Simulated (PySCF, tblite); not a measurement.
**C4H7BBrF: geometry, infrared bands and NMR shifts**

Aim: predict the infrared bands and NMR shifts of C4H7BBrF (`F[C@H]1C[C@H](BBr)C1`).

The runs use tblite 0.8.0 and PySCF 2.14.0, with density-fitted response routines of our own; the level of theory stands in each step. All values are computed, except where a source is named. Atoms are numbered from 0 throughout.

**1. The molecule as given**

14 atoms, charge 0, multiplicity 1; geometry from: force field or distance geometry start.

Bonds of the start (Å): F0–C1 1.39, C1–C2 1.53, C2–C3 1.49, C3–B4 1.56, B4–Br5 2.01, C3–C6 1.52, C6–C1 1.52, C1–H7 1.08, C2–H8 1.10, C2–H9 1.11, C3–H10 1.12, B4–H11 1.17, C6–H12 1.10, C6–H13 1.10.

**2. Optimising the geometry with GFN2-xTB**

Job settings and geometry (Å):

```
{"job": {"kind": "relax", "xc": "GFN2-xTB", "basis": "xTB"}, "charge": 0, "multiplicity": 1}
F     -1.336400    -1.844800     0.753700
C     -1.178400    -0.922200    -0.270800
C     -1.059800     0.474800     0.330700
C      0.376900     0.151200     0.567600
B      1.430500     1.269800     0.280800
Br     3.074300     0.652100    -0.704500
C      0.274500    -0.744900    -0.661900
H     -1.872000    -1.020300    -1.098400
H     -1.692900     0.623800     1.218500
H     -1.215000     1.229100    -0.468600
H      0.512800    -0.421000     1.517300
H      1.435900     2.337600     0.750600
H      0.339400    -0.143800    -1.586100
H      0.909700    -1.641700    -0.651100
```

Run with:

```sh
OMP_NUM_THREADS=1 python probes_run.py task.json out
```

This one command runs all jobs of the session in turn.

The program printed:

```text
step      E/eV     max force
  0    -603.35598    2.491
  1    -603.60015    1.678
  2    -603.78131    0.942
  3    -603.85740    0.852
  4    -603.89719    0.623
  5    -603.93621    0.493
  6    -603.95278    0.468
  7    -603.97389    0.450
  8    -603.98694    0.460
  9    -604.00241    0.354
 10    -604.01721    0.419
 11    -604.03501    0.381
 12    -604.05349    0.382
 13    -604.06841    0.325
 14    -604.07760    0.274
 15    -604.08442    0.248
 16    -604.09070    0.218
 17    -604.09579    0.176
 18    -604.09915    0.174
 19    -604.10128    0.117
 20    -604.10285    0.137
 21    -604.10430    0.115
 22    -604.10574    0.110
 23    -604.10717    0.095
 24    -604.10862    0.101
 25    -604.11018    0.097
 26    -604.11194    0.107
 27    -604.11395    0.121
 28    -604.11620    0.144
 29    -604.11878    0.151
 30    -604.12185    0.160
 31    -604.12543    0.217
 32    -604.12920    0.212
 33    -604.13253    0.144
 34    -604.13472    0.106
 35    -604.13590    0.082
 36    -604.13684    0.075
 37    -604.13796    0.088
 38    -604.13906    0.072
 39    -604.13995    0.070
 40    -604.14068    0.063
 41    -604.14144    0.071
 42    -604.14234    0.088
 43    -604.14340    0.086
 44    -604.14458    0.082
 45    -604.14581    0.084
 46    -604.14747    0.110
 47    -604.14969    0.131
 48    -604.15171    0.134
 49    -604.15328    0.167
 50    -604.15484    0.136
 51    -604.15638    0.109
 52    -604.15861    0.093
 53    -604.16022    0.089
 54    -604.16209    0.109
 55    -604.16361    0.111
 56    -604.16484    0.159
 57    -604.16573    0.125
 58    -604.16712    0.121
 59    -604.16847    0.113
 60    -604.16948    0.092
 61    -604.17027    0.115
 62    -604.17093    0.056
 63    -604.17151    0.090
 64    -604.17225    0.066
 65    -604.17354    0.063
 66    -604.17410    0.047
 67    -604.17446    0.068
 68    -604.17466    0.081
 69    -604.17505    0.044
 70    -604.17532    0.045
 71    -604.17566    0.050
 72    -604.17599    0.039
 73    -604.17614    0.023
 74    -604.17619    0.016
 75    -604.17620    0.012
 76    -604.17622    0.009
```

Hardware: 1 thread of Arm Neoverse V2, shared host.

Relaxation path: (not every step is listed)

```csv
step,energy from step 0 (eV),largest force (eV/Å)
0,0.0000,2.4912
1,-0.2442,1.6785
2,-0.4253,0.9418
3,-0.5014,0.8516
4,-0.5412,0.6227
5,-0.5802,0.4932
6,-0.5968,0.4684
7,-0.6179,0.4505
8,-0.6310,0.4597
14,-0.7216,0.2738
20,-0.7469,0.1370
26,-0.7560,0.1068
32,-0.7732,0.2118
38,-0.7831,0.0716
44,-0.7886,0.0823
50,-0.7989,0.1357
56,-0.8089,0.1591
62,-0.8149,0.0558
68,-0.8187,0.0813
71,-0.8197,0.0501
72,-0.8200,0.0394
73,-0.8202,0.0227
74,-0.8202,0.0164
75,-0.8202,0.0124
76,-0.8202,0.0087
```

Distances of close pairs at the start and the end, largest changes first:

| bond | before (Å) | after (Å) | change (Å) |
| --- | --- | --- | --- |
| B4–Br5 | 2.014 | 1.859 | -0.154 |
| C2–C3 | 1.492 | 1.550 | +0.059 |
| C3–C6 | 1.525 | 1.550 | +0.025 |
| C2–H9 | 1.110 | 1.088 | -0.022 |
| C3–H10 | 1.117 | 1.098 | -0.019 |
| C1–C6 | 1.515 | 1.531 | +0.016 |
| C6–H12 | 1.104 | 1.089 | -0.016 |
| F0–C1 | 1.388 | 1.373 | -0.014 |

The end geometry stands in the next job.

**3. Infrared spectrum with GFN2-xTB**

Job settings and geometry (Å):

```
{"job": {"kind": "ir", "xc": "GFN2-xTB", "basis": "xTB"}, "charge": 0, "multiplicity": 1}
F     -2.033867    -1.697374    -0.254057
C     -1.158644    -0.672714    -0.518493
C     -1.007706     0.345458     0.615781
C      0.531059     0.175089     0.531250
B      1.375193     1.395788     0.011951
Br     2.839633     1.125487    -1.101486
C      0.321185    -1.047013    -0.398648
H     -1.456161    -0.253391    -1.484018
H     -1.433886    -0.028760     1.543721
H     -1.398340     1.340990     0.417203
H      0.958743    -0.116448     1.499343
H      1.126017     2.493112     0.340867
H      0.886033    -1.057213    -1.329159
H      0.450063    -2.003484     0.103580
```

The program printed:

```text
mode    cm-1     km/mol
  1      28.6      5.31
  2      60.5      0.05
  3     122.0      4.49
  4     237.9      5.18
  5     333.8      2.93
  6     414.8      8.64
  7     433.9      9.85
  8     619.2     28.26
  9     701.6     69.10
 10     706.2     12.49
 11     841.8     16.53
 12     854.4      2.37
 13     933.7     23.03
 14     982.9     12.41
 15     989.5      2.98
 16    1024.5     59.62
 17    1062.2     19.89
 18    1084.7     15.85
 19    1102.0     31.78
 20    1131.8    116.70
 21    1152.4     10.87
 22    1174.2     15.72
 23    1223.3      3.88
 24    1236.8     38.69
 25    1240.8      8.96
 26    1263.2     19.50
 27    1314.1     49.22
 28    1461.9      4.33
 29    1472.2      0.05
 30    2634.4     72.83
 31    2893.3     22.85
 32    2941.1     30.79
 33    3009.3     32.99
 34    3016.4     25.87
 35    3027.0     17.98
 36    3029.0     17.80
```

The strongest bands and the atoms that carry them (share of the mass-weighted mode):

```csv
cm⁻¹,km/mol,atoms
702,69.1,"H11 28 %, B4 21 %, C3 14 %"
1024,59.6,"H11 27 %, C3 21 %, C2 16 %"
1102,31.8,"H11 30 %, B4 12 %, H13 12 %"
1132,116.7,"H10 19 %, C3 18 %, C1 17 %"
1237,38.7,"H8 21 %, H7 15 %, C2 15 %, H10 15 %"
1314,49.2,"H7 53 %, C1 24 %"
2634,72.8,H11 92 %
3009,33.0,H12 89 %
```

**4. NMR shieldings: PBE0/pcSseg-1**

The job, as its differences from that of step 3:

```diff
@@ -1,2 +1,2 @@
-{"job": {"kind": "ir", "xc": "GFN2-xTB", "basis": "xTB"}, "charge": 0, "multiplicity": 1}
+{"job": {"kind": "nmr", "xc": "PBE0", "basis": "pcSseg-1"}, "charge": 0, "multiplicity": 1}
 F     -2.033867    -1.697374    -0.254057
```

Method: GIAO PBE0/pcSseg-1 NMR shielding, non-relativistic, gas phase.

The program printed:

```text
coarse grid: 55840 points
cycle   1  E = -2854.5070554078  dE = -3.333e-01  |g| = 8.419e-01  |ddm| = 3.442e+00
cycle   2  E = -2854.4900140090  dE =  1.704e-02  |g| = 7.300e-01  |ddm| = 7.991e-01
cycle   3  E = -2854.5574952685  dE = -6.748e-02  |g| = 1.909e-01  |ddm| = 5.437e-01
cycle   4  E = -2854.5626791499  dE = -5.184e-03  |g| = 3.945e-02  |ddm| = 1.171e-01
cycle   5  E = -2854.5628807588  dE = -2.016e-04  |g| = 1.075e-02  |ddm| = 3.277e-02
cycle   6  E = -2854.5629077381  dE = -2.698e-05  |g| = 1.724e-03  |ddm| = 1.055e-02
cycle   7  E = -2854.5629083003  dE = -5.622e-07  |g| = 5.985e-04  |ddm| = 2.023e-03
final grid: 118328 points
cycle   8  E = -2854.5629628286  dE =  2.193e-08  |g| = 7.786e-04  |ddm| = 2.015e-03
cycle   9  E = -2854.5629626788  dE =  1.498e-07  |g| = 1.065e-03  |ddm| = 1.813e-03
cycle  10  E = -2854.5629630014  dE = -3.225e-07  |g| = 7.983e-05  |ddm| = 1.078e-03
cycle  11  E = -2854.5629630021  dE = -7.353e-10  |g| = 7.088e-06  |ddm| = 6.885e-05
converged SCF energy = -2854.5629630021

GIAO shielding tensors (ppm)
atom      isotropic    diamagn.    paramagn.     s11        s22        s33       span
  0 F      353.070     470.196    -117.126    317.111    360.815    381.285     64.174
  1 C       98.467     246.754    -148.287     62.356     80.777    152.268     89.911
  2 C      150.305     249.345     -99.040    125.338    148.781    176.797     51.459
  3 C      157.175     252.174     -94.999    140.409    159.761    171.353     30.944
  4 B       16.098     188.983    -172.885    -48.906     -5.452    102.652    151.558
  5 Br    2041.782    3123.835   -1082.053   1305.371   1970.675   2849.300   1543.929
  6 C      148.787     249.576    -100.788    126.812    140.293    179.258     52.446
  7 H       26.773      30.051      -3.277     22.928     28.267     29.125      6.197
  8 H       28.872      29.873      -1.001     26.177     26.967     33.472      7.295
  9 H       29.007      30.348      -1.341     25.529     27.118     34.374      8.846
 10 H       29.584      30.427      -0.843     25.680     28.207     34.864      9.184
 11 H       23.901      28.029      -4.128     20.848     23.852     27.004      6.157
 12 H       28.731      30.749      -2.018     24.051     29.250     32.891      8.840
 13 H       28.884      30.146      -1.262     26.166     27.544     32.942      6.776
```

Wall time 26 s (1 thread of Arm Neoverse V2, shared host); peak memory 0.84 GiB.

The references, computed at this level on geometries of the same kind, shield at (ppm): 1H TMS 31.72, 13C TMS 186.9, 19F CFCl3 170.9, 11B BF3·OEt2 100.1, 79Br HBr 2622. Their shielding less the atom's gives the shift. The references are single molecules in the gas phase, so shifts against H2O, NH3, PH3, H3PO4 or CFCl3 are not on the usual liquid scales and can be off by tens of ppm. Atoms listed in one row are averaged.

| atoms | environment | σ (ppm) | δ (ppm) | δ scaled to CDCl3 |
| --- | --- | --- | --- | --- |
| C1 | sp3 CH bonded to F | 98.5 | 88.5 | 84.4 |
| C2, C6 | sp3 CH2 in a ring | 149.5 | 37.4 | 34.6 |
| C3 | sp3 CH bonded to B | 157.2 | 29.8 | 27.1 |
| H11 | hydrogen on a boron bonded to C, Br | 23.90 | 7.82 | – |
| H7 | hydrogen on an sp3 CH bonded to F | 26.77 | 4.94 | 4.77 |
| H9, H12 | hydrogen on an sp3 CH2 in a ring | 28.87 | 2.85 | 2.79 |
| H8, H13 | hydrogen on an sp3 CH2 in a ring | 28.88 | 2.84 | 2.78 |
| H10 | hydrogen on an sp3 CH bonded to B | 29.58 | 2.13 | 2.12 |
| F0 | fluorine on an sp3 carbon | 353.1 | -182.1 | – |
| B4 | boron bonded to C, Br, H | 16.1 | 84.0 | – |
| Br5 | bromine bonded to B | 2042 | 580 | – |

The scaled column applies a straight-line fit of computed shieldings to shifts measured in CDCl3, with any fitted terms for Cl, Br or S neighbours, and one for carbons that bear F (root-mean-square error 0.16 ppm for H, 1.9 ppm for C).

The run also stored atomic charges by several schemes (e):

```csv
atoms,Mulliken,IAO,Hirshfeld,ESP fit
F0,-0.33,-0.32,-0.13,-0.35
C1,0.16,0.19,0.07,0.64
"C2, C6",-0.14,-0.28,-0.08,-0.52
C3,-0.51,-0.26,-0.10,0.33
B4,0.37,0.03,0.14,0.03
Br5,-0.20,0.02,-0.02,-0.08
```

Mayer bond orders: F0–C1 0.88, C1–C2 1.03, C2–C3 1.03, C3–B4 0.95, B4–Br5 1.20, C3–C6 1.03, C6–C1 1.03.

Ring of atoms C1, C2, C3, C6: NICS(0) -2.5, NICS(1) -1.6, NICS(1)zz 3.3 ppm (means of both faces; NICS(1) differs between them: -3.5 and 0.4).

**5. Results**

| quantity | value |
| --- | --- |
| strongest single infrared mode (GFN2-xTB) | 1132 cm⁻¹, 117 km/mol |
| zero-point energy (GFN2-xTB) | 65.4 kcal/mol |
| 13C shifts against TMS (PBE0/pcSseg-1, means over atoms taken as alike) | 88.5, 37.4, 29.8 ppm |
| 1H shifts against TMS (PBE0/pcSseg-1, means over atoms taken as alike) | 7.82, 4.94, 2.85, 2.84, 2.13 ppm |
| 19F shifts against CFCl3 (PBE0/pcSseg-1) | -182.1 ppm |
| 11B shifts against BF3·OEt2 (PBE0/pcSseg-1) | 84.0 ppm |
| 79Br shifts against HBr (PBE0/pcSseg-1) | 580 ppm |

Relaxing lowered the energy by 0.820 eV in 76 steps; the close pair that moved most is B4–Br5, from 2.014 to 1.859 Å. No mode is imaginary among the 36: a minimum at this level. The strongest single mode, at 1132 cm⁻¹, has its largest shares on H10, C3 and C1 (the list is cut at 3 atoms). GFN2-xTB is a fitted tight-binding method: band positions and strengths are rough. Its intensities can rank the bands wrongly. At PBE0/pcSseg-1: Shielding is most anisotropic at Br5 (span 1544 ppm, paramagnetic term -1082 ppm). Spin-orbit coupling is left out, which matters for shieldings and couplings at and beside the heavy atoms.
